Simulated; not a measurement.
# KSi2: a trial structure relaxed, part 2 of 4

Aim: relax KSi2 from this start, ZrSi2 type (Cmcm, No. 63), and see where it ends.

DFT PBE, scalar-relativistic, plane waves, PAW. Earlier steps stand in the parts before.

**3. A loose first relaxation (candidate A)**

The input, input.yaml:

```yaml
crystal:
  lattice:
    - [2.0494679365, -8.1486535469, 0.0]
    - [2.0494679365, 8.1486535469, 0.0]
    - [0.0, 0.0, 4.0613309568]
  atoms:
    - { symbol: K, position: [0.8946, 0.1054, 0.75] }
    - { symbol: K, position: [0.1054, 0.8946, 0.25] }
    - { symbol: Si, position: [0.5522, 0.4478, 0.75] }
    - { symbol: Si, position: [0.4478, 0.5522, 0.25] }
    - { symbol: Si, position: [0.2496, 0.7504, 0.75] }
    - { symbol: Si, position: [0.7504, 0.2496, 0.25] }
basis:
  ecutwfc: 420
kpoints:
  mp_grid: { grid: [4, 4, 4] }
hamiltonian:
  xc: pbe
scf:
  occupations: { method: gaussian, width: 0.1 }
  lower_state_search: "off"
output:
  forces: true
  stress: true
  eigenvalues: true
relax:
  adjacent_minimum: "off"
  f_tol: 0.04
  max_steps: 70
  cell: { stress_tol: 0.4 }
```

Started as:

```bash
> dft run input.yaml --threads 1 --pin off --max-ram 2560MiB --backend cpu --events-out ev --progress --plain --runs-dir out
```

Output:

```text
Warning: RAYON_NUM_THREADS=1 ignored (pool sized by the plan → 1); use --threads N
basis.fft_grid_basis auto: the FFT boxes are laid along the combinations [[1, 1, 0], [0, 1, 0], [0, 0, 1]] of the cell's own vectors, 4.099, 8.402 and 4.061 Å long. The dense box has 30×60×30 points. Along the cell's own vectors, as sized, it would have 60×60×30, 2.00 times as many. Of the 8 symmetry operations that the crystal satisfies within crystal.symmetry.tolerance (time reversal apart; of a slab, those that keep its plane) the dense box along the cell's own vectors carries 8, and the one as laid loses 4 of those. basis.fft_grid_basis: typed keeps the cell's own vectors: state it where this run's energies or levels are differenced outside the engine with another run's, or held beside a run that keeps those vectors.
Engine: dft, aarch64-unknown-linux-gnu
Pseudopotentials: kind: paw
Pseudopotential: K, paw, valence charge 9, recommended cutoff 420 eV (normal), K.paw
Pseudopotential: Si, paw, valence charge 4, recommended cutoff 420 eV (normal), Si.paw
Functional definition: PBE
  parameter kappa = 0.804
  parameter beta = 0.06672455060314922
  exchange = pbe_x(kappa = kappa, mu = beta*pi^2/3)
  correlation = pbe_c(beta = beta)
Crystal: 6 atoms, lattice volume = 135.652 Å³
Basis set: ecut = 420 eV, 2661 PW (Γ), FFT grids on a1+a2, a2, a3, exchange–correlation on 60×120×60 points (8 copies of the dense FFT grid, shifted against one another)
Bands: 23, of which v1, the nominal top of the filled ones, is band 17 counted from 1 (16 counted from 0)
Symmetry: 8 space group operations
Space group: Cmcm (ITA 63), of the structure as read, at distance tolerance 5.1e-5 Å
k-points: 21 of 64
Non-local potential: K, projectors of the file, l = 0: 3, l = 1: 2, l = 2: 2
Non-local potential: Si, projectors of the file, l = 0: 2, l = 1: 2, l = 2: 2
PAW form: soft (Blöchl's): semilocal exchange-correlation on the pseudo side does not see the compensation charge
PAW one-centre angular grid: K, 110 points (default); XC on 64 Gauss nodes
PAW one-centre angular grid: Si, 110 points (default); XC on 64 Gauss nodes
Initial density: superposition of atomic densities (neutral atoms: chi_scale 0, normalization atom), corrected by the library's trained network
Initial wavefunctions: pseudopotential atomic-orbital guess
Functional: x = pbe(κ = 0.804, μ = 0.2195149727645171), c = pbe(β = 0.06672455060314922)
SCF iter   1: F=—  HF=-5613.288614 eV  |F-HF|=—  |Δ(HF+E_count)|=         —  Δρ=2.01e-3  dr2=6.05e-3  ethr=1.77e-3  ⟨swp⟩=7.7  Hψ=2641  notcnv=0
preconditioner: auto → Kerker (q_TF=auto, 2.166 Å⁻¹)  [metal: Δε(μ)=0.025 eV  Ē_g=9.635 eV  σ=0.100 eV  W_gap=0.14  n_scr=18 (ndim 8)  ℏωp=17.5 eV  f_vac=0.000  D(μ)=8.05/eV (n_scr^D=74)]
SCF iter   2: F=—  HF=-5613.286903 eV  |F-HF|=—  |Δ(HF+E_count)|=   1.71e-3  Δρ=1.25e-3  dr2=2.44e-3  ethr=1.78e-5  ⟨swp⟩=2.3  Hψ=916  notcnv=0
SCF iter   3: F=—  HF=-5613.287024 eV  |F-HF|=—  |Δ(HF+E_count)|=   1.21e-4  Δρ=2.88e-4  dr2=1.21e-4  ethr=7.18e-6  ⟨swp⟩=2.3  Hψ=812  notcnv=0
SCF iter   4: F=—  HF=-5613.287012 eV  |F-HF|=—  |Δ(HF+E_count)|=   1.18e-5  Δρ=8.24e-5  dr2=1.87e-5  ethr=3.55e-7  ⟨swp⟩=2.5  Hψ=736  notcnv=0
SCF iter   5: F=—  HF=-5613.287003 eV  |F-HF|=—  |Δ(HF+E_count)|=   9.09e-6  Δρ=2.57e-5  dr2=1.52e-6  ethr=5.49e-8  ⟨swp⟩=2.8  Hψ=697  notcnv=0
SCF iter   6: F=-5613.287003 eV  HF=-5613.287003 eV  |F-HF|=4.29e-8  |Δ(HF+E_count)|=   6.83e-8  Δρ=6.02e-6  dr2=8.50e-8  ethr=2.94e-10  ⟨swp⟩=5.9  Hψ=2503  notcnv=0
SCF 1 converged in 6 iterations: F = -5613.287003 eV  dr2 = 8.50e-8
relax step   1: F+E_penalty+E_count = -5613.28700337 eV  Δ(F+E_penalty+E_count) = +0.000e0 eV  max|allowed force component| = 1.757e0 eV/Å  Δτ_max = 0.0000 Å  P = +4.713 GPa  Ω = 135.652 Å³  (6 SCF iters, dr2 threshold 1.00e-7 eV, accepted)
Crystal: 6 atoms, lattice volume = 146.549 Å³
Basis set: ecut = 420 eV, 2855 PW (Γ), FFT grids on a1+a2, a2, a3, exchange–correlation on 60×120×60 points (8 copies of the dense FFT grid, shifted against one another)
Initial density: handed on by an earlier stage of this run
Initial wavefunctions: those handed on with the density
iter 1 solved again at ethr=1.10e-4 eV; its pass at ethr=3.10e-3 eV (dr2=3.73e-2 eV) is discarded
SCF iter   1: F=—  HF=-5614.166156 eV  |F-HF|=—  |Δ(HF+E_count)|=         —  Δρ=4.33e-3  dr2=3.71e-2  ethr=1.10e-4  ⟨swp⟩=1.0  Hψ=3041  notcnv=0
preconditioner: auto → Kerker (q_TF=auto, 2.139 Å⁻¹)  [metal: Δε(μ)=0.046 eV  Ē_g=9.634 eV  σ=0.100 eV  W_gap=0.25  n_scr=22 (ndim 8)  ℏωp=16.8 eV  f_vac=0.000  D(μ)=4.63/eV (n_scr^D=36)]
SCF iter   2: F=—  HF=-5614.162297 eV  |F-HF|=—  |Δ(HF+E_count)|=   3.86e-3  Δρ=2.74e-3  dr2=1.67e-2  ethr=1.09e-4  ⟨swp⟩=1.0  Hψ=483  notcnv=0
SCF iter   3: F=—  HF=-5614.159743 eV  |F-HF|=—  |Δ(HF+E_count)|=   2.55e-3  Δρ=4.46e-4  dr2=3.94e-4  ethr=4.92e-5  ⟨swp⟩=2.1  Hψ=636  notcnv=0
SCF iter   4: F=—  HF=-5614.159871 eV  |F-HF|=—  |Δ(HF+E_count)|=   1.28e-4  Δρ=1.33e-4  dr2=5.02e-5  ethr=1.16e-6  ⟨swp⟩=2.5  Hψ=792  notcnv=0
SCF iter   5: F=—  HF=-5614.159884 eV  |F-HF|=—  |Δ(HF+E_count)|=   1.30e-5  Δρ=2.88e-5  dr2=3.57e-6  ethr=1.48e-7  ⟨swp⟩=2.4  Hψ=685  notcnv=0
SCF iter   6: F=-5614.159885 eV  HF=-5614.159885 eV  |F-HF|=6.56e-8  |Δ(HF+E_count)|=   6.27e-7  Δρ=9.49e-6  dr2=1.62e-7  ethr=1.76e-9  ⟨swp⟩=6.2  Hψ=2181  notcnv=0
SCF 2 converged in 6 iterations: F = -5614.159885 eV  dr2 = 1.62e-7
relax step   2: F+E_penalty+E_count = -5614.15988499 eV  Δ(F+E_penalty+E_count) = -8.729e-1 eV  max|allowed force component| = 1.015e0 eV/Å  Δτ_max = 0.1949 Å  P = +2.102 GPa  Ω = 146.549 Å³  energy of the carried Pulay correction = -7.772e-4 eV  (6 SCF iters, dr2 threshold 6.00e-7 eV, accepted)
Crystal: 6 atoms, lattice volume = 152.770 Å³
Basis set: ecut = 420 eV, 3007 PW (Γ), FFT grids on a1+a2, a2, a3, exchange–correlation on 60×120×60 points (8 copies of the dense FFT grid, shifted against one another)
iter 1 solved again at ethr=2.00e-3 eV; its pass at ethr=3.10e-3 eV (dr2=6.82e-1 eV) is discarded
SCF iter   1: F=—  HF=-5614.822294 eV  |F-HF|=—  |Δ(HF+E_count)|=         —  Δρ=7.56e-3  dr2=6.80e-1  ethr=2.00e-3  ⟨swp⟩=1.0  Hψ=3110  notcnv=0
preconditioner: auto → Resta (q_TF=auto, 2.124 Å⁻¹)  ε∞=3.8  [insulator: Δε(μ)=0.128 eV  Ē_g=9.799 eV  σ=0.100 eV  W_gap=0.57  n_scr=22 (ndim 8)  ℏωp=16.5 eV  f_vac=0.000  D(μ)=3.64/eV (n_scr^D=18)  ε∞_Penn≈3.8]
SCF iter   2: F=—  HF=-5614.741609 eV  |F-HF|=—  |Δ(HF+E_count)|=   8.07e-2  Δρ=2.70e-3  dr2=3.85e-2  ethr=2.00e-3  ⟨swp⟩=1.3  Hψ=489  notcnv=0
preconditioner: auto → Kerker (q_TF=auto, 2.124 Å⁻¹)  [metal: Δε(μ)=0.035 eV  Ē_g=9.834 eV  σ=0.100 eV  W_gap=0.20  n_scr=22 (ndim 8)  ℏωp=16.5 eV  f_vac=0.000  D(μ)=5.03/eV (n_scr^D=44)]
SCF iter   3: F=—  HF=-5614.738249 eV  |F-HF|=—  |Δ(HF+E_count)|=   3.36e-3  Δρ=1.27e-3  dr2=6.44e-3  ethr=1.13e-4  ⟨swp⟩=1.4  Hψ=664  notcnv=0  defer=2
SCF iter   4: F=—  HF=-5614.738243 eV  |F-HF|=—  |Δ(HF+E_count)|=   6.05e-6  Δρ=7.32e-4  dr2=6.50e-3  ethr=1.89e-5  ⟨swp⟩=1.9  Hψ=550  notcnv=0  defer=2
SCF iter   5: F=—  HF=-5614.737854 eV  |F-HF|=—  |Δ(HF+E_count)|=   3.89e-4  Δρ=3.40e-4  dr2=1.40e-3  ethr=1.89e-5  ⟨swp⟩=1.0  Hψ=466  notcnv=0  defer=2
SCF iter   6: F=—  HF=-5614.737746 eV  |F-HF|=—  |Δ(HF+E_count)|=   1.08e-4  Δρ=5.35e-5  dr2=1.33e-5  ethr=4.12e-6  ⟨swp⟩=1.0  Hψ=467  notcnv=0  defer=2
SCF iter   7: F=—  HF=-5614.737753 eV  |F-HF|=—  |Δ(HF+E_count)|=   7.29e-6  Δρ=2.55e-5  dr2=6.32e-6  ethr=3.91e-8  ⟨swp⟩=2.6  Hψ=776  notcnv=0  defer=2
SCF iter   8: F=—  HF=-5614.737753 eV  |F-HF|=—  |Δ(HF+E_count)|=   3.25e-7  Δρ=8.22e-6  dr2=6.94e-7  ethr=1.86e-8  ⟨swp⟩=1.0  Hψ=466  notcnv=0  defer=2
SCF iter   9: F=-5614.737753 eV  HF=-5614.737753 eV  |F-HF|=2.32e-9  |Δ(HF+E_count)|=   5.28e-8  Δρ=1.05e-6  dr2=4.74e-9  ethr=1.76e-9  ⟨swp⟩=7.1  Hψ=1804  notcnv=0
SCF 3 converged in 9 iterations: F = -5614.737753 eV  dr2 = 4.74e-9
relax step   3: F+E_penalty+E_count = -5614.73775253 eV  Δ(F+E_penalty+E_count) = -5.779e-1 eV  max|allowed force component| = 5.439e-1 eV/Å  Δτ_max = 0.1771 Å  P = +1.837 GPa  Ω = 152.770 Å³  energy of the carried Pulay correction = -1.195e-3 eV  (9 SCF iters, dr2 threshold 6.00e-7 eV, accepted)
[... from here on, the SCF cycles and remarks between the steps are left out ...]
relax step   4: F+E_penalty+E_count = -5615.15631718 eV  Δ(F+E_penalty+E_count) = -4.186e-1 eV  max|allowed force component| = 4.872e-1 eV/Å  Δτ_max = 0.0484 Å  P = +0.900 GPa  Ω = 156.390 Å³  energy of the carried Pulay correction = -1.430e-3 eV  (8 SCF iters, dr2 threshold 6.00e-7 eV, accepted)
relax step   5: F+E_penalty+E_count = -5615.55158030 eV  Δ(F+E_penalty+E_count) = -3.953e-1 eV  max|allowed force component| = 2.214e-1 eV/Å  Δτ_max = 0.0471 Å  P = +0.631 GPa  Ω = 156.147 Å³  energy of the carried Pulay correction = -1.414e-3 eV  (7 SCF iters, dr2 threshold 6.00e-7 eV, accepted)
relax step   6: F+E_penalty+E_count = -5615.89290960 eV  Δ(F+E_penalty+E_count) = -3.413e-1 eV  max|allowed force component| = 9.940e-2 eV/Å  Δτ_max = 0.0158 Å  P = +0.596 GPa  Ω = 155.033 Å³  energy of the carried Pulay correction = -1.342e-3 eV  (6 SCF iters, dr2 threshold 6.00e-7 eV, accepted)
relax step   7: F+E_penalty+E_count = -5616.20323732 eV  Δ(F+E_penalty+E_count) = -3.103e-1 eV  max|allowed force component| = 5.712e-1 eV/Å  Δτ_max = 0.0312 Å  P = +0.682 GPa  Ω = 153.503 Å³  energy of the carried Pulay correction = -1.243e-3 eV  (7 SCF iters, dr2 threshold 6.00e-7 eV, accepted)
relax step   8: F+E_penalty+E_count = -5616.52388038 eV  Δ(F+E_penalty+E_count) = -3.206e-1 eV  max|allowed force component| = 5.600e-1 eV/Å  Δτ_max = 0.0702 Å  P = -0.621 GPa  Ω = 151.991 Å³  energy of the carried Pulay correction = -1.143e-3 eV  (12 SCF iters, dr2 threshold 6.00e-7 eV, accepted)
relax step   9: F+E_penalty+E_count = -5616.79624505 eV  Δ(F+E_penalty+E_count) = -2.724e-1 eV  max|allowed force component| = 6.519e-2 eV/Å  Δτ_max = 0.0629 Å  P = +0.724 GPa  Ω = 145.704 Å³  energy of the carried Pulay correction = -7.191e-4 eV  (8 SCF iters, dr2 threshold 6.00e-7 eV, accepted)
relax step  10: F+E_penalty+E_count = -5616.96610291 eV  Δ(F+E_penalty+E_count) = -1.699e-1 eV  max|allowed force component| = 3.440e-1 eV/Å  Δτ_max = 0.0201 Å  P = +0.268 GPa  Ω = 142.581 Å³  energy of the carried Pulay correction = -5.012e-4 eV  (9 SCF iters, dr2 threshold 6.00e-7 eV, accepted)
relax step  11: F+E_penalty+E_count = -5616.92834147 eV  Δ(F+E_penalty+E_count) = +3.776e-2 eV  max|allowed force component| = 7.528e-1 eV/Å  Δτ_max = 0.0786 Å  P = -0.436 GPa  Ω = 145.175 Å³  energy of the carried Pulay correction = -6.826e-4 eV  (7 SCF iters, dr2 threshold 6.00e-7 eV, rejected (line search))
relax step  12: F+E_penalty+E_count = -5617.02384677 eV  Δ(F+E_penalty+E_count) = -5.774e-2 eV  max|allowed force component| = 7.152e-2 eV/Å  Δτ_max = 0.0288 Å  P = +0.156 GPa  Ω = 141.478 Å³  energy of the carried Pulay correction = -4.231e-4 eV  (9 SCF iters, accepted)
relax step  13: F+E_penalty+E_count = -5617.02385020 eV  Δ(F+E_penalty+E_count) = -3.425e-6 eV  max|allowed force component| = 1.213e-1 eV/Å  Δτ_max = 0.0413 Å  P = +0.119 GPa  Ω = 141.175 Å³  energy of the carried Pulay correction = -4.016e-4 eV  (7 SCF iters, dr2 threshold 6.00e-7 eV, rejected (line search))
relax step  14: F+E_penalty+E_count = -5617.02866377 eV  Δ(F+E_penalty+E_count) = -4.817e-3 eV  max|allowed force component| = 2.434e-2 eV/Å  Δτ_max = 0.0205 Å  P = -0.104 GPa  Ω = 142.170 Å³  energy of the carried Pulay correction = -4.722e-4 eV  (9 SCF iters, accepted)
relax step  15: F+E_penalty+E_count = -5617.21948239 eV  Δ(F+E_penalty+E_count) = -1.908e-1 eV  max|allowed force component| = 2.412e-2 eV/Å  Δτ_max = 0.0000 Å  P = +0.929 GPa  Ω = 142.170 Å³  stress off target by 2.96e0 GPa  SCF on the basis re-selected at this cell (its energy is not comparable with the rows above)  (7 SCF iters)
relax step  16: F+E_penalty+E_count = -5617.24065593 eV  Δ(F+E_penalty+E_count) = -2.117e-2 eV  max|allowed force component| = 3.028e-2 eV/Å  Δτ_max = 0.0016 Å  P = +0.819 GPa  Ω = 142.788 Å³  energy of the carried Pulay correction = -5.680e-5 eV  (5 SCF iters, dr2 threshold 6.00e-7 eV, accepted)
relax step  17: F+E_penalty+E_count = -5617.26386079 eV  Δ(F+E_penalty+E_count) = -2.320e-2 eV  max|allowed force component| = 3.934e-2 eV/Å  Δτ_max = 0.0083 Å  P = +0.560 GPa  Ω = 144.127 Å³  energy of the carried Pulay correction = -1.803e-4 eV  (5 SCF iters, dr2 threshold 6.00e-7 eV, accepted)
relax step  18: F+E_penalty+E_count = -5617.28325638 eV  Δ(F+E_penalty+E_count) = -1.940e-2 eV  max|allowed force component| = 4.809e-2 eV/Å  Δτ_max = 0.0155 Å  P = +0.213 GPa  Ω = 146.175 Å³  energy of the carried Pulay correction = -3.866e-4 eV  (5 SCF iters, dr2 threshold 6.00e-7 eV, accepted)
relax step  19: F+E_penalty+E_count = -5617.28280363 eV  Δ(F+E_penalty+E_count) = +4.528e-4 eV  max|allowed force component| = 1.515e-1 eV/Å  Δτ_max = 0.0264 Å  P = +0.112 GPa  Ω = 147.225 Å³  energy of the carried Pulay correction = -5.062e-4 eV  (5 SCF iters, dr2 threshold 5.59e-7 eV, rejected (line search))
relax step  20: F+E_penalty+E_count = -5617.28535731 eV  Δ(F+E_penalty+E_count) = -2.101e-3 eV  max|allowed force component| = 1.583e-2 eV/Å  Δτ_max = 0.0072 Å  P = +0.091 GPa  Ω = 146.841 Å³  energy of the carried Pulay correction = -4.598e-4 eV  (6 SCF iters, accepted)
Basis set: ecut = 420 eV, 2889 PW (Γ), FFT grids on a1+a2, a2, a3, exchange–correlation on 48×180×54 points (8 copies of the dense FFT grid, shifted against one another)
iter 1 solved again at ethr=1.47e-7 eV; its pass at ethr=3.10e-3 eV (dr2=5.01e-5 eV) is discarded
SCF iter   1: F=—  HF=-5617.286062 eV  |F-HF|=—  |Δ(HF+E_count)|=         —  Δρ=3.28e-5  dr2=1.52e-7  ethr=1.47e-7  ⟨swp⟩=3.3  Hψ=4134  notcnv=0
preconditioner: auto → Resta (q_TF=auto, 2.138 Å⁻¹)  ε∞=3.4  [insulator: Δε(μ)=0.327 eV  Ē_g=10.790 eV  σ=0.100 eV  W_gap=0.98  n_scr=26 (ndim 8)  ℏωp=16.8 eV  f_vac=0.000  D(μ)=0.22/eV (n_scr^D=0)  ε∞_Penn≈3.4]
SCF iter   2: F=—  HF=-5617.286042 eV  |F-HF|=—  |Δ(HF+E_count)|=   1.97e-5  Δρ=1.73e-5  dr2=4.08e-8  ethr=4.46e-10  ⟨swp⟩=2.0  Hψ=834  notcnv=0
SCF iter   3: F=-5617.286043 eV  HF=-5617.286043 eV  |F-HF|=1.81e-9  |Δ(HF+E_count)|=   1.48e-6  Δρ=8.89e-7  dr2=1.45e-9  ethr=1.13e-11  ⟨swp⟩=5.3  Hψ=2455  notcnv=0
SCF 21 converged in 3 iterations: F = -5617.286043 eV  dr2 = 1.45e-9
relax step  21: F+E_penalty+E_count = -5617.28604345 eV  Δ(F+E_penalty+E_count) = -6.861e-4 eV  max|allowed force component| = 1.589e-2 eV/Å  Δτ_max = 0.0000 Å  P = +0.093 GPa  Ω = 146.841 Å³  stress off target by 1.79e-1 GPa  SCF on the basis re-selected at this cell (its energy is not comparable with the rows above)  (3 SCF iters)
basis re-selected at this cell: Δ(F+E_penalty+E_count) = -6.861e-4 eV, ΔP = +0.002 GPa vs the last step (what re-selecting the basis moved, of the pressure what is left beyond the Pulay correction that the steps carried, after the strain that the cell walked since its last selection, with what the two solves' SCF thresholds leave and, on support functions, any second-order correction that the steps lacked; it is no measure of the basis error at this ecutwfc). The dense FFT grid was sized anew with the basis: this SCF ran on 24×90×27 points, the steps before it on 24×80×27, so part of this shift can come from that change (see relax.cell in the input reference). This SCF's stress stands 1.79e-1 GPa from its target on what of the cell is left free (relax.cell.stress_tol is 4.00e-1 GPa) and its largest allowed force component is 1.59e-2 eV/Å (relax.f_tol is 4.00e-2 eV/Å): within both
SCF converged after 3 iterations
Free energy (F): -5617.286043 eV
Harris-Foulkes:  -5617.286043 eV  (|F-HF|=1.81e-9)
Internal energy: -5617.284962 eV  (E = F + TS)
E sigma→0 (E₀):  -5617.285503 eV
Entropy (-TS):   -0.001082 eV (-0.180 meV/atom)
Fermi energy:    5.911241 eV
--- Per-component energies (eV) ---
  E_band       = -175.309418
  E_kinetic    = 664.946202
  E_local      = -1257.953721  (includes V_loc(G=0)·N_el)
  E_nonlocal   = 128.831778
  E_hartree    = 434.935059
  E_xc         = -489.658644
  E_vxc        = -514.774981  (∫ρ·V_xc dr)
  E_paw        = -3613.210150  (= ΣΔE_a)
  E_vpaw       = -66.228960  (= ΣTr[D̂ρ^β])
  E_aug_tail   = 0.000021  (compensation charges beyond the density's cutoff)
  E_ewald      = -1485.175507
  E_smearing   = -0.001082  (= −TS)
  E_closure    = 0.000000  (closes the sum)
  Σ components = -5617.286043   (vs F -5617.286043, Δ=0.00e0)
--- Forces (eV/Å), atoms counted from 1 ---
  atom   1  K      0.00000000     0.00449767     0.00000000
  atom   2  K     -0.00000000    -0.00449767     0.00000000
  atom   3  Si     0.00000000     0.01588557     0.00000000
  atom   4  Si    -0.00000000    -0.01588557     0.00000000
  atom   5  Si     0.00000000     0.00820271     0.00000000
  atom   6  Si     0.00000000    -0.00820271    -0.00000000
  max |Σ_I F_I| component: 2.17e-19 eV/Å
--- Stress (GPa, compression-positive) ---
        0.032557       0.000000       0.000000
        0.000000       0.179021       0.000000
        0.000000       0.000000       0.066870
  P = ⅓ Tr σ = 0.0928 GPa (0.928 kbar)
--- Band table (eV; the first three rows and the last of 21) ---
  k-point 0: bands = ["-25.1129", "-25.1128", "-8.6589", "-8.6085", "-8.4699", "-8.4694", "-8.2123", "-8.2123", "-5.7425", "-4.2821", "0.7443", "1.9293", "2.9705", "4.2934", "4.6158", "4.9911", "6.4352", "7.2644", "7.7552", "8.1041", "8.5804", "9.3671", "9.6617"]
  k-point 1: bands = ["-25.1017", "-25.1016", "-8.6371", "-8.6338", "-8.6089", "-8.5792", "-8.2027", "-8.2027", "-5.1301", "-3.7004", "-0.3312", "0.3456", "2.2324", "2.8563", "4.8318", "6.4792", "6.9924", "7.4851", "8.5941", "8.8523", "9.0848", "9.8188", "10.1015"]
  k-point 2: bands = ["-25.0904", "-25.0904", "-8.7898", "-8.7898", "-8.5582", "-8.5582", "-8.1931", "-8.1931", "-3.3047", "-3.3047", "-1.9978", "-1.9978", "3.5420", "3.5420", "4.1327", "4.1327", "8.2093", "8.2093", "8.6629", "8.6629", "10.0889", "10.0889", "10.4194"]
  k-point 20: bands = ["-25.0904", "-25.0904", "-8.7899", "-8.7899", "-8.5580", "-8.5580", "-8.1931", "-8.1931", "-3.3057", "-3.3057", "-1.9959", "-1.9959", "3.5358", "3.5358", "4.1287", "4.1287", "8.4518", "8.4518", "8.6631", "8.6631", "9.4154", "9.4154", "10.4887"]
--- Relaxed structure (19 steps of the walk, 16 accepted, 2 SCFs on fresh bases) ---
  F+E_penalty+E_count = -5617.28604345 eV   max|allowed force component| = 1.589e-2 eV/Å   (the final SCF, on the basis selected at the relaxed cell)
  cell:  # Å, volume = 146.8408 Å³
    - [1.5980227991325962, -12.117539184913552, -1.9027230098436925e-16]
    - [1.5980227991325962, 12.117539184913552, 1.9027230098436925e-16]
    - [3.0160580332082208e-33, 9.48326961947434e-17, 3.791571865125261]
  atoms:
    - { symbol: K, position: [0.8790641559428495, 0.12093584405715052, 0.7500000000000001] }
    - { symbol: K, position: [0.12093584405715052, 0.8790641559428495, 0.25] }
    - { symbol: Si, position: [0.5276849054467473, 0.4723150945532527, 0.7500000000000001] }
    - { symbol: Si, position: [0.4723150945532527, 0.5276849054467473, 0.25] }
    - { symbol: Si, position: [0.24342706048022983, 0.7565729395197702, 0.7500000000000001] }
    - { symbol: Si, position: [0.7565729395197702, 0.24342706048022983, 0.25] }
```

It took 1.7 min on 1 thread of Arm Neoverse V1, shared host; peak memory 0.39 GiB.

Relaxation path:

```
step  E - E(step 1) (eV/cell)  largest force component (eV/Å)  pressure (GPa)  volume (Å³)
   1                   0.0000                          1.7568            4.71       135.65
   2                  -0.8729                          1.0149            2.10       146.55
   3                  -1.4507                          0.5439            1.84       152.77
   4                  -1.8693                          0.4872            0.90       156.39
   5                  -2.2646                          0.2214            0.63       156.15
   6                  -2.6059                          0.0994            0.60       155.03
   7                  -2.9162                          0.5712            0.68       153.50
   8                  -3.2369                          0.5600           -0.62       151.99
   9                  -3.5092                          0.0652            0.72       145.70
  10                  -3.6791                          0.3440            0.27       142.58
  11                  -3.6413                          0.7529           -0.44       145.18
  12                  -3.7368                          0.0715            0.16       141.48
  13                  -3.7368                          0.1213            0.12       141.17
  14                  -3.7417                          0.0243           -0.10       142.17
  15                  -3.9325                          0.0241            0.93       142.17
  16                  -3.9537                          0.0303            0.82       142.79
  17                  -3.9769                          0.0393            0.56       144.13
  18                  -3.9963                          0.0481            0.21       146.17
  19                  -3.9958                          0.1515            0.11       147.22
  20                  -3.9984                          0.0158            0.09       146.84
  21                  -3.9990                          0.0159            0.09       146.84
```

Step 1 is the start. Steps 15, 21 each repeat the geometry before them on a plane-wave basis chosen anew, so the energy can jump there without any move. Steps 11, 13, 19 were tried and not accepted.

Lengths and angles in the start's conventional setting:

|  | before | after | change |
| --- | --- | --- | --- |
| a (Å) | 4.099 | 3.196 | -22.0 % |
| b (Å) | 16.297 | 24.235 | +48.7 % |
| c (Å) | 4.061 | 3.792 | -6.6 % |
| volume (Å³/atom) | 22.61 | 24.47 | +8.2 % |
| shortest distance (Å) | 2.649 | 2.323 | -12.3 % |
| space group (0.01 Å) | Cmcm | Cmcm | same |

Forces and stress were held to the start's 8 operations: a distortion of lower symmetry was not tested.

[end of part 2 of 4]
